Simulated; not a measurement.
# H on a two-dimensional sheet of Te₂Mo of the 1H type: a probe moved over the surface at fixed height, part 3 of 3

How does the energy of H on a two-dimensional sheet of Te₂Mo of the 1H type (3 atoms of substrate and one adsorbate in a 1 × 1 cell) change over two coordinates at once? A grid of runs gives the map.

DFT PBE+D3(BJ), scalar-relativistic, plane waves, PAW.

### 9 Grid point (0/6, 3/6) of the map's two axes

File input.yaml:

```yaml
crystal:
  lattice:
    - [3.5045967039, 0.0, 0.0]
    - [-1.7522983519, 3.0350697756, 0.0]
    - [0.0, 0.0, 20.7332153152]
  atoms:
    - { symbol: Mo, position: [0.0, 0.0, 0.2805453746] }
    - { symbol: Te, position: [0.3333333333, 0.6666666667, 0.368163606] }
    - { symbol: Te, position: [0.3333333333, 0.6666666667, 0.1929271432] }
    - { symbol: H, position: [0.3333333333, 1.1666666667, 0.4887430705], spin: 1.0 }
basis:
  ecutwfc: 420
kpoints:
  mp_grid: { grid: [9, 9, 1] }
hamiltonian:
  xc: pbe
  pseudopotentials: { kind: paw, paw: { folder: soft_1 } }
  dispersion: d3bj
scf:
  occupations: { method: gaussian, width: 0.05 }
output:
  forces: true
  eigenvalues: true
  populations: true
magnetization:
  spin_polarized: true
efield:
  axis: 3
  dipole_correction: true
  ramp_width: 0.04
```

Launch:

```bash
> dft run input.yaml --threads 1 --pin off --max-ram 3072MiB --backend cpu --events-out ev --progress --plain --runs-dir out
```

What it wrote (excerpt; [...] marks lines left out):

```text
[...]
this state was not tested for a lower state beside it, because the mixer in use, unlike msr1, does not test its closes by its own steps (another_mixer; see scf.mixing.algorithm and scf.lower_state_search)
SCF converged after 14 iterations
Magnetization: 1.0000 μB (24.0000 up, 23.0000 down)
Absolute magnetization: 1.0141 μB (∫|ρ↑−ρ↓|, with the PAW one-centre terms)
[...]
  atom   2  Te     0.00269578     0.00155641     0.09272771
  atom   3  Te    -0.00293237    -0.00169300    -0.00043019
  atom   4  H      0.00255731     0.00147646    -0.11349527
[...]
--- Band table (eV; the first three rows and the last of 50) ---
[...]
--- Löwdin populations: 4 sites ---
  site symbol       q [e]    m [muB]
     0     Mo     14.0931     0.0631
     1     Te     15.8133     0.0175
     2     Te     15.8535     0.0032
     3      H      1.0348     0.9110
  spilling = 0.004368 (of n_electrons = 47.000000)
```

Run time: 32 s. Hardware: 1 thread of Arm Neoverse V2, shared host; peak memory 0.53 GiB.

From the log: gap on the mesh 0.93 eV; ionisation potential 5.30 eV (top face), 4.82 eV (bottom face); electron affinity 4.37 eV (top face), 3.89 eV (bottom face); dipole along +c -0.028 e·Å per cell.

### 10 The run at (1/6, 2/6) of the map's two axes

Changes to input.yaml since step 9:

```diff
@@ -9,3 +9,3 @@
     - { symbol: Te, position: [0.3333333333, 0.6666666667, 0.1929271432] }
-    - { symbol: H, position: [0.3333333333, 1.1666666667, 0.4887430705], spin: 1.0 }
+    - { symbol: H, position: [0.5, 1.0, 0.4887430705], spin: 1.0 }
 basis:
```

Launch:

```bash
> dft run input.yaml --threads 1 --pin off --max-ram 3072MiB --backend cpu --events-out ev --progress --plain --runs-dir out
```

What it wrote (excerpt; [...] marks lines left out):

```text
[...]
this state was not tested for a lower state beside it, because the mixer in use, unlike msr1, does not test its closes by its own steps (another_mixer; see scf.mixing.algorithm and scf.lower_state_search)
SCF converged after 14 iterations
Magnetization: 1.0000 μB (24.0000 up, 23.0000 down)
Absolute magnetization: 1.0290 μB (∫|ρ↑−ρ↓|, with the PAW one-centre terms)
[...]
  atom   2  Te     0.00000000     0.02864170     0.12446301
  atom   3  Te    -0.00000000    -0.00184297    -0.00192012
  atom   4  H      0.00000000     0.01079498    -0.15288267
[...]
--- Band table (eV; the first three rows and the last of 50) ---
[...]
--- Löwdin populations: 4 sites ---
  site symbol       q [e]    m [muB]
     0     Mo     14.0968     0.0910
     1     Te     15.7899     0.0310
     2     Te     15.8530     0.0019
     3      H      1.0534     0.8692
  spilling = 0.004401 (of n_electrons = 47.000000)
```

It took 31 s on 1 thread of Arm Neoverse V2, shared host; peak memory 0.53 GiB.

From the log: gap on the mesh 0.97 eV; ionisation potential 5.61 eV (top face), 4.82 eV (bottom face); electron affinity 4.64 eV (top face), 3.85 eV (bottom face); dipole along +c -0.046 e·Å per cell.

### 11 Grid point (2/6, 1/6) of the map's two axes

Changes to input.yaml since step 10:

```diff
@@ -9,3 +9,3 @@
     - { symbol: Te, position: [0.3333333333, 0.6666666667, 0.1929271432] }
-    - { symbol: H, position: [0.5, 1.0, 0.4887430705], spin: 1.0 }
+    - { symbol: H, position: [0.6666666667, 0.8333333333, 0.4887430705], spin: 1.0 }
 basis:
```

Launch:

```bash
> dft run input.yaml --threads 1 --pin off --max-ram 3072MiB --backend cpu --events-out ev --progress --plain --runs-dir out
```

What it wrote:

```text
Warning: RAYON_NUM_THREADS=1 ignored (pool sized by the plan → 1); use --threads N
Engine: dft, aarch64-unknown-linux-gnu
Pseudopotentials: kind: paw
Pseudopotential: Mo, paw, valence charge 14, recommended cutoff 420 eV (normal), <dir>
Pseudopotential: Te, paw, valence charge 16, recommended cutoff 420 eV (normal), <dir>
Pseudopotential: H, paw, valence charge 1, recommended cutoff 420 eV (normal), <dir>
Functional definition: PBE
  parameter kappa = 0.804
  parameter beta = 0.06672455060314922
  exchange = pbe_x(kappa = kappa, mu = beta*pi^2/3)
  correlation = pbe_c(beta = beta)
Crystal: 4 atoms, lattice volume = 220.533 Å³
Basis set: ecut = 420 eV, 4263 PW (Γ), exchange–correlation on 48×48×288 points (8 copies of the dense FFT grid, shifted against one another)
Bands: 29, of which v1, the nominal top of the filled ones, is band 24 counted from 1 (23 counted from 0)
Symmetry: 2 space group operations
k-points: 25 of 81 (time reversal used)
Non-local potential: Mo, projectors of the file, l = 0: 3, l = 1: 2, l = 2: 2, l = 3: 1
Non-local potential: Te, projectors of the file, l = 0: 2, l = 1: 2, l = 2: 2, l = 3: 1
Non-local potential: H, projectors of the file, l = 0: 2, l = 1: 1
PAW form: soft (Blöchl's): semilocal exchange-correlation on the pseudo side does not see the compensation charge
PAW one-centre angular grid: Mo, 590 points (default); XC on 64 Gauss nodes
PAW one-centre angular grid: Te, 590 points (default); XC on 64 Gauss nodes
PAW one-centre angular grid: H, 110 points (default); XC on 64 Gauss nodes
Starting moments: Σ|m| = 1 μB on 1 of 4 sites
Initial wavefunctions: pseudopotential atomic-orbital guess
Functional: x = pbe(κ = 0.804, μ = 0.2195149727645171), c = pbe(β = 0.06672455060314922)
SCF iter   1: F=—  HF=-18932.473498 eV  |F-HF|=—  |Δ(HF+E_count)|=         —  Δρ=1.46e-2 (↑1.43e-2 ↓1.46e-2)  dr2=2.42e0  dr2_m=5.79e-3  M=1.000 μB ∫|m|=1.008 μB  β_m=1.00  ethr=3.10e-3  p=-0.000 e·Å  D=-1.35e-6 V/Å  ΔV_dip=0.00 eV  dr2_dipole=5.44e-3  V_vac-E_F(+/−)=5.05/5.05 eV  ⟨swp⟩=11.1  Hψ=8259  notcnv=0
efield: sawtooth ramp at fractional position 0.8208 (placed from the atoms, in the widest stretch of the axis that holds none; the zero of the levels goes with the place), width 0.0400; the density the first Hamiltonian is built on has a dipole p = -0.000 e·Å; the dipole correction subtracts the counter field D = -1.35e-6 V/Å, which shifts the + side's vacuum level by +0.00 eV against the − side's; the planar-averaged density in the ramp window peaks in size at 1.9e-6 e/Å³
preconditioner: auto → Resta (q_TF=auto, 2.109 Å⁻¹)  ε∞=3.1  [insulator: Δε(μ)=1.071 eV  Ē_g=7.541 eV  σ=0.050 eV  W_gap=1.00  n_scr=30 (ndim 8)  ℏωp=10.9 eV  f_vac=0.577  D(μ)=0.00/eV (n_scr^D=0)  ε∞_Penn≈3.1  vacuum switching on, ρ_ref=4.1e-3 e/Å³]
spin=Collinear: Resta preconditioning applied to the charge; magnetization (m = ρ↑ − ρ↓) channel mixes plain (no charge-response kernel on spin).
SCF iter   2: F=—  HF=-18932.048750 eV  |F-HF|=—  |Δ(HF+E_count)|=   4.25e-1  Δρ=6.94e-3 (↑6.94e-3 ↓6.66e-3)  dr2=8.55e-1  dr2_m=2.03e-3  M=1.000 μB ∫|m|=1.019 μB  β_m=1.00  ethr=3.10e-3  p=-0.012 e·Å  D=-1.02e-2 V/Å  ΔV_dip=0.21 eV  dr2_dipole=5.71e-4  V_vac-E_F(+/−)=5.44/5.23 eV  ⟨swp⟩=2.6  Hψ=2385  notcnv=0  defer=53  κ⁻¹=1.0e0(r=1)
SCF iter   3: F=—  HF=-18931.931460 eV  |F-HF|=—  |Δ(HF+E_count)|=   1.17e-1  Δρ=5.42e-3 (↑5.42e-3 ↓5.13e-3)  dr2=3.04e-1  dr2_m=1.15e-3  M=1.000 μB ∫|m|=1.023 μB  β_m=1.00  ethr=1.82e-3  p=-0.017 e·Å  D=-1.40e-2 V/Å  ΔV_dip=0.29 eV  dr2_dipole=2.64e-3  V_vac-E_F(+/−)=5.15/4.86 eV  ⟨swp⟩=2.1  Hψ=1633  notcnv=0  defer=55  κ⁻¹=8.7e-2(r=2)
SCF iter   4: F=—  HF=-18931.865803 eV  |F-HF|=—  |Δ(HF+E_count)|=   6.57e-2  Δρ=1.91e-3 (↑1.91e-3 ↓1.80e-3)  dr2=2.47e-2  dr2_m=1.23e-4  M=1.000 μB ∫|m|=1.025 μB  β_m=1.00  ethr=6.47e-4  p=-0.037 e·Å  D=-3.05e-2 V/Å  ΔV_dip=0.63 eV  dr2_dipole=1.42e-5  V_vac-E_F(+/−)=5.07/4.43 eV  ⟨swp⟩=3.1  Hψ=2295  notcnv=0  defer=55  κ⁻¹=4.1e-3(r=3)
SCF iter   5: F=—  HF=-18931.863988 eV  |F-HF|=—  |Δ(HF+E_count)|=   1.81e-3  Δρ=1.17e-3 (↑1.17e-3 ↓1.09e-3)  dr2=9.24e-3  dr2_m=7.34e-5  M=1.000 μB ∫|m|=1.026 μB  β_m=1.00  ethr=5.26e-5  p=-0.037 e·Å  D=-3.00e-2 V/Å  ΔV_dip=0.62 eV  dr2_dipole=8.96e-4  V_vac-E_F(+/−)=5.08/4.46 eV  ⟨swp⟩=2.1  Hψ=2053  notcnv=0  defer=56  κ⁻¹=3.6e-3(r=4)
SCF iter   6: F=—  HF=-18931.863789 eV  |F-HF|=—  |Δ(HF+E_count)|=   2.00e-4  Δρ=3.60e-4 (↑3.60e-4 ↓3.40e-4)  dr2=1.34e-3  dr2_m=1.71e-5  M=1.000 μB ∫|m|=1.027 μB  β_m=1.00  ethr=1.97e-5  p=-0.044 e·Å  D=-3.58e-2 V/Å  ΔV_dip=0.74 eV  dr2_dipole=2.22e-8  V_vac-E_F(+/−)=5.12/4.37 eV  ⟨swp⟩=2.7  Hψ=2389  notcnv=0  defer=56  κ⁻¹=1.5e-4(r=5)
SCF iter   7: F=—  HF=-18931.864141 eV  |F-HF|=—  |Δ(HF+E_count)|=   3.52e-4  Δρ=2.34e-4 (↑2.34e-4 ↓2.21e-4)  dr2=6.45e-4  dr2_m=1.01e-6  M=1.000 μB ∫|m|=1.028 μB  β_m=1.20  ethr=2.86e-6  p=-0.045 e·Å  D=-3.71e-2 V/Å  ΔV_dip=0.77 eV  dr2_dipole=8.67e-6  V_vac-E_F(+/−)=5.09/4.32 eV  ⟨swp⟩=2.5  Hψ=2305  notcnv=0  defer=56
Mixer restart at iter 7: flushing history
spin-set hold released at iteration 7 (site moments contracting): the magnetisation degrees of freedom join the quasi-Newton model from the next iteration; the mixer history was flushed
SCF iter   8: F=—  HF=-18931.864099 eV  |F-HF|=—  |Δ(HF+E_count)|=   4.19e-5  Δρ=1.68e-4 (↑1.66e-4 ↓1.68e-4)  dr2=2.40e-4  dr2_m=1.04e-7  M=1.000 μB ∫|m|=1.028 μB  β_m=1.20  ethr=1.37e-6  p=-0.045 e·Å  D=-3.68e-2 V/Å  ΔV_dip=0.76 eV  dr2_dipole=6.04e-9  V_vac-E_F(+/−)=5.08/4.32 eV  ⟨swp⟩=1.5  Hψ=1441  notcnv=0  defer=56  κ⁻¹=1.0e0(r=1)
density mixer auto → broyden: gapped, with many states about μ (density of states about μ 0.34 of a free-electron gas's, 30 screened modes)
SCF iter   9: F=—  HF=-18931.864120 eV  |F-HF|=—  |Δ(HF+E_count)|=   2.08e-5  Δρ=8.98e-5 (↑8.88e-5 ↓8.98e-5)  dr2=7.04e-5  dr2_m=2.63e-8  M=1.000 μB ∫|m|=1.028 μB  β_m=1.20  ethr=5.10e-7  p=-0.045 e·Å  D=-3.68e-2 V/Å  ΔV_dip=0.76 eV  dr2_dipole=4.88e-7  V_vac-E_F(+/−)=5.08/4.32 eV  ⟨swp⟩=2.0  Hψ=1764  notcnv=0  defer=56  κ⁻¹=3.9e-1(r=2)
SCF iter  10: F=—  HF=-18931.864216 eV  |F-HF|=—  |Δ(HF+E_count)|=   9.61e-5  Δρ=3.78e-5 (↑3.78e-5 ↓3.77e-5)  dr2=1.39e-5  dr2_m=6.35e-9  M=1.000 μB ∫|m|=1.029 μB  β_m=1.20  ethr=1.50e-7  p=-0.045 e·Å  D=-3.67e-2 V/Å  ΔV_dip=0.76 eV  dr2_dipole=3.02e-7  V_vac-E_F(+/−)=5.08/4.31 eV  ⟨swp⟩=2.0  Hψ=1822  notcnv=0  defer=56  κ⁻¹=1.5e-2(r=3)
SCF iter  11: F=—  HF=-18931.864226 eV  |F-HF|=—  |Δ(HF+E_count)|=   1.01e-5  Δρ=1.30e-5 (↑1.30e-5 ↓1.29e-5)  dr2=2.38e-6  dr2_m=5.74e-9  M=1.000 μB ∫|m|=1.029 μB  β_m=1.20  ethr=2.95e-8  p=-0.045 e·Å  D=-3.69e-2 V/Å  ΔV_dip=0.76 eV  dr2_dipole=6.79e-8  V_vac-E_F(+/−)=5.07/4.31 eV  ⟨swp⟩=2.0  Hψ=1825  notcnv=0  defer=56  κ⁻¹=1.8e-3(r=4)
SCF iter  12: F=—  HF=-18931.864228 eV  |F-HF|=—  |Δ(HF+E_count)|=   2.70e-6  Δρ=7.44e-6 (↑6.69e-6 ↓7.44e-6)  dr2=5.74e-7  dr2_m=5.61e-9  M=1.000 μB ∫|m|=1.029 μB  β_m=1.20  ethr=5.06e-9  p=-0.045 e·Å  D=-3.70e-2 V/Å  ΔV_dip=0.77 eV  dr2_dipole=1.02e-7  V_vac-E_F(+/−)=5.07/4.31 eV  ⟨swp⟩=2.0  Hψ=1806  notcnv=0  defer=56  κ⁻¹=8.8e-4(r=5)
SCF iter  13: F=-18931.864229 eV  HF=-18931.864229 eV  |F-HF|=1.22e-8  |Δ(HF+E_count)|=   2.92e-7  Δρ=3.38e-6 (↑3.11e-6 ↓3.38e-6)  dr2=9.20e-8  dr2_m=8.10e-10  M=1.000 μB ∫|m|=1.029 μB  ethr=2.13e-10  p=-0.045 e·Å  D=-3.71e-2 V/Å  ΔV_dip=0.77 eV  dr2_dipole=1.73e-9  V_vac-E_F(+/−)=5.07/4.30 eV  ⟨swp⟩=12.2  Hψ=7003  notcnv=0
SCF 1 converged in 13 iterations: F = -18931.864229 eV  dr2 = 9.20e-8
this state was not tested for a lower state beside it, because the mixer in use, unlike msr1, does not test its closes by its own steps (another_mixer; see scf.mixing.algorithm and scf.lower_state_search)
SCF converged after 13 iterations
Magnetization: 1.0000 μB (24.0000 up, 23.0000 down)
Absolute magnetization: 1.0289 μB (∫|ρ↑−ρ↓|, with the PAW one-centre terms)
Spin contamination: 0.0054 ħ² per cell (⟨S²⟩ above its minimum at these occupations)
Per-site moments (μB) at R_I (Å): [(0.06973753509021284, 1.1216761254986782), (0.04093491244709198, 1.112490131593531), (-0.0006074054028701406, 1.1216761254986782), (0.7322901899557891, 1.112490131593531)]
Free energy (F): -18931.864229 eV
Harris-Foulkes:  -18931.864229 eV  (|F-HF|=1.22e-8)
Internal energy: -18931.864229 eV  (E = F + TS)
E sigma→0 (E₀):  -18931.864229 eV
Fermi energy:    1.343958 eV
Dipole field:    D = -0.037187 V/Å  (p = -0.045322 e·Å, saw-weighted, corrected)
Work function:   Φ+ = 5.0753 eV   Φ− = 4.3043 eV
Levels:          The Fermi level and band energies are counted from a zero that moves with the ramp; work functions are not
--- Per-component energies (eV) ---
  E_band       = -1102.087773
  E_kinetic    = 779.523649
  E_local      = -37391.631099  (includes V_loc(G=0)·N_el)
  E_nonlocal   = 282.990664
  E_hartree    = 18308.652725
  E_xc         = -428.860556
  E_vxc        = -433.539930  (∫ρ·V_xc dr)
  E_paw        = -12556.477308  (= ΣΔE_a)
  E_vpaw       = -954.712541  (= ΣTr[D̂ρ^β])
  E_aug_tail   = -0.000511  (compensation charges beyond the density's cutoff)
  E_efield     = 0.000843  (sawtooth field / dipole correction)
  E_vefield    = -2.022542  (∫n·V_field dr)
  E_ewald      = 12075.224362
  E_disp       = -1.286997  (pairwise vdW)
  E_smearing   = -0.000000  (= −TS)
  E_closure    = -0.000000  (closes the sum)
  Σ components = -18931.864229   (vs F -18931.864229, Δ=0.00e0)
--- Forces (eV/Å), atoms counted from 1 ---
  atom   1  Mo    -0.02957390    -0.01707450     0.01191016
  atom   2  Te     0.01912302     0.01104068     0.13030258
  atom   3  Te     0.00401053     0.00231548     0.00409995
  atom   4  H      0.00641662     0.00370464    -0.14641550
  max |Σ_I F_I| component: 1.03e-4 eV/Å
--- Band table (eV; the first three rows and the last of 50) ---
  k-point 0 ↑: bands = ["-59.8548", "-35.7634", "-35.7600", "-35.7168", "-35.7159", "-35.7038", "-35.7018", "-35.6870", "-35.6437", "-35.6435", "-35.6215", "-34.0310", "-33.8613", "-33.8607", "-11.9135", "-10.9919", "-4.4321", "-2.4051", "-0.8044", "-0.8036", "-0.4062", "-0.0353", "-0.0236", "0.6781", "3.9911", "3.9916", "4.2658", "4.2702", "5.1075"]
  k-point 1 ↑: bands = ["-59.8537", "-35.7632", "-35.7576", "-35.7165", "-35.7145", "-35.7049", "-35.7028", "-35.6858", "-35.6458", "-35.6443", "-35.6203", "-34.0227", "-33.8782", "-33.8640", "-11.7388", "-10.8686", "-4.2492", "-2.3515", "-1.1851", "-0.7723", "-0.6543", "-0.2481", "0.1101", "0.6870", "3.3690", "3.4418", "3.9045", "4.1229", "5.3431"]
  k-point 2 ↑: bands = ["-59.8508", "-35.7643", "-35.7509", "-35.7178", "-35.7120", "-35.7083", "-35.7012", "-35.6828", "-35.6505", "-35.6458", "-35.6171", "-34.0018", "-33.9211", "-33.8721", "-11.2443", "-10.5210", "-3.7830", "-2.3975", "-2.1001", "-1.2958", "-0.7255", "-0.2704", "-0.0791", "0.3475", "2.4960", "3.1277", "3.2111", "4.3429", "5.9004"]
  k-point 24 ↓: bands = ["-59.7963", "-35.7523", "-35.7331", "-35.7204", "-35.7045", "-35.6949", "-35.6896", "-35.6656", "-35.6557", "-35.6488", "-35.6106", "-33.9492", "-33.9047", "-33.8440", "-9.7428", "-9.5025", "-4.5401", "-3.8108", "-2.4898", "-1.6740", "-0.9842", "-0.6774", "0.6037", "2.3579", "2.5713", "3.4724", "3.7742", "4.3271", "5.2388"]
--- Löwdin populations: 4 sites ---
  site symbol       q [e]    m [muB]
     0     Mo     14.0964     0.0865
     1     Te     15.7927     0.0318
     2     Te     15.8529    -0.0001
     3      H      1.0509     0.8742
  spilling = 0.004407 (of n_electrons = 47.000000)
```

Wall time 31 s (1 thread of Arm Neoverse V2, shared host); peak memory 0.53 GiB.

Read from this run: gap on the mesh 1.02 eV; ionisation potential 5.58 eV (top face), 4.81 eV (bottom face); electron affinity 4.57 eV (top face), 3.80 eV (bottom face); dipole along +c -0.045 e·Å per cell.

### 12 The run at (1/6, 4/6) of the map's two axes

Changes to input.yaml since step 11:

```diff
@@ -9,3 +9,3 @@
     - { symbol: Te, position: [0.3333333333, 0.6666666667, 0.1929271432] }
-    - { symbol: H, position: [0.6666666667, 0.8333333333, 0.4887430705], spin: 1.0 }
+    - { symbol: H, position: [0.5, 1.3333333333, 0.4887430705], spin: 1.0 }
 basis:
```

Launch:

```bash
> dft run input.yaml --threads 1 --pin off --max-ram 3072MiB --backend cpu --events-out ev --progress --plain --runs-dir out
```

What it wrote (excerpt; [...] marks lines left out):

```text
[...]
this state was not tested for a lower state beside it, because the mixer in use, unlike msr1, does not test its closes by its own steps (another_mixer; see scf.mixing.algorithm and scf.lower_state_search)
SCF converged after 14 iterations
Magnetization: 1.0000 μB (24.0000 up, 23.0000 down)
Absolute magnetization: 1.0170 μB (∫|ρ↑−ρ↓|, with the PAW one-centre terms)
[...]
  atom   2  Te     0.00994145    -0.00651047     0.09774902
  atom   3  Te    -0.00207260    -0.00053703    -0.00494456
  atom   4  H      0.00612333     0.00127135    -0.12996382
[...]
--- Band table (eV; the first three rows and the last of 82) ---
[...]
--- Löwdin populations: 4 sites ---
  site symbol       q [e]    m [muB]
     0     Mo     14.0935     0.0671
     1     Te     15.8085     0.0186
     2     Te     15.8537     0.0052
     3      H      1.0389     0.9044
  spilling = 0.004369 (of n_electrons = 47.000000)
```

Wall time 52 s (1 thread of Arm Neoverse V2, shared host); peak memory 0.64 GiB.

This gives gap on the mesh 0.90 eV; ionisation potential 5.33 eV (top face), 4.80 eV (bottom face); electron affinity 4.42 eV (top face), 3.90 eV (bottom face); dipole along +c -0.031 e·Å per cell.

### 13 All points together

10 points were computed, 26 more follow by symmetry. Energies in meV, from the lowest computed point:

```tsv
position of H4 along the second surface vector, from above Te2 ↓, position of H4 along the first surface vector, from above Te2 →	0/6	1/6	2/6	3/6	4/6	5/6
5/6	11.8	5.3	2.2	2.2	5.3	11.8
4/6	5.1	2.2	0.0	2.2	5.1	5.7
3/6	4.9	2.2	2.2	4.9	4.7	4.7
2/6	5.1	5.3	5.1	4.7	4.2	4.7
1/6	11.8	11.8	5.7	4.7	4.7	5.7
0/6	19.2	11.8	5.1	4.9	5.1	11.8
```

The dipole moment (e·Å) at each point:

| position of H4 along the second surface vector, from above Te2 ↓, position of H4 along the first surface vector, from above Te2 → | 0/6 | 1/6 | 2/6 | 3/6 | 4/6 | 5/6 |
| --- | --- | --- | --- | --- | --- | --- |
| 5/6 | −0.060 | −0.046 | −0.031 | −0.031 | −0.046 | −0.060 |
| 4/6 | −0.040 | −0.031 | −0.026 | −0.031 | −0.040 | −0.045 |
| 3/6 | −0.028 | −0.031 | −0.031 | −0.028 | −0.026 | −0.026 |
| 2/6 | −0.040 | −0.046 | −0.040 | −0.026 | −0.019 | −0.026 |
| 1/6 | −0.060 | −0.060 | −0.045 | −0.026 | −0.026 | −0.045 |
| 0/6 | −0.068 | −0.060 | −0.040 | −0.028 | −0.040 | −0.060 |

The band gap on the k-mesh (eV) at each point:

| position of H4 along the second surface vector, from above Te2 ↓, position of H4 along the first surface vector, from above Te2 → | 0/6 | 1/6 | 2/6 | 3/6 | 4/6 | 5/6 |
| --- | --- | --- | --- | --- | --- | --- |
| 5/6 | 1.029 | 0.969 | 0.904 | 0.904 | 0.969 | 1.029 |
| 4/6 | 0.937 | 0.904 | 0.967 | 0.904 | 0.937 | 1.016 |
| 3/6 | 0.930 | 0.904 | 0.904 | 0.930 | 0.974 | 0.974 |
| 2/6 | 0.937 | 0.969 | 0.937 | 0.974 | 1.050 | 0.974 |
| 1/6 | 1.029 | 1.029 | 1.016 | 0.974 | 0.974 | 1.016 |
| 0/6 | 1.028 | 1.029 | 0.937 | 0.930 | 0.937 | 1.029 |

Energy (meV) at eleven even steps along the easiest path on the interpolated surface, from (2/6, 4/6) of the map's two axes: 0.0, 0.3, 1.4, 2.8, 4.1, 4.8, 5.0, 4.9, 4.6, 4.3, 4.2.

### 14 What came out

What follows sums up all 3 parts.

| quantity | value |
| --- | --- |
| lowest point | a threefold hollow, (2/6, 4/6) of the map's two axes |
| highest computed point | (0/6, 0/6) of the map's two axes, 19.2 meV above the lowest |
| lowest point against the clean substrate (no gas reference taken off) | -13.726 eV |
| dipole moment (e·Å) | −0.068 at (0/6, 0/6) of the map's two axes to −0.019 at (4/6, 2/6) of the map's two axes; −0.026 at the lowest point |
| band gap on the k-mesh (eV) | 0.904 at (1/6, 3/6) of the map's two axes to 1.050 at (4/6, 2/6) of the map's two axes; 0.967 at the lowest point |
| time for all points | 5.9 min on 1 thread, shared host |
| step 7, run with total_charge 6 (against step 6) | refused |

In words: The lowest computed point is at a threefold hollow, (2/6, 4/6) of the map's two axes. A higher local minimum lies near a threefold hollow over a second-layer Mo atom, (4/6, 2/6) of the map's two axes (4.2 meV above the lowest at that grid point). The highest computed point, the top site over a surface Te atom, (0/6, 0/6) of the map's two axes, lies 19.2 meV above the lowest. On the interpolated surface the easiest way out of the lowest well to the well at a threefold hollow over a second-layer Mo atom, (4/6, 2/6) of the map's two axes passes a barrier of about 5 meV. The host is rigid and the atom is kept to this plane, so wells and barriers of the map are not those of diffusion. Spin-orbit coupling is left out, which matters for the bands of Te.

These are semilocal Kohn-Sham gaps, which aren't the measured quantity. Such gaps usually fall short of the measured ones; spin-orbit coupling, left out here, narrows gaps with Te, so the two errors partly cancel.
